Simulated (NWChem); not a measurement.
|  | SMILES | formula | geometry optimised at |
|---|---|---|---|
| A | BNC | CH6BN | PBE0/def2-SVP |
| B | FC(F)(Cl)Br | CBrClF2 | B3LYP/6-31G* (spherical d) |
| C | I/C=C\I | C2H2I2 | PBE0/def2-SVP |
| D | C=C(F)[SiH2]F | C2H4F2Si | PBE-D3(BJ)/def2-SVP |

Problem. Rank by dipole moment, lowest first, as NWChem gives it at M06/def2-SVP; def2 core potentials past Kr. Flexible species stand in one conformer each, which need not be the lowest.

Solution. D (0.11 D), B (0.51 D), C (0.79 D), A (2.12 D)
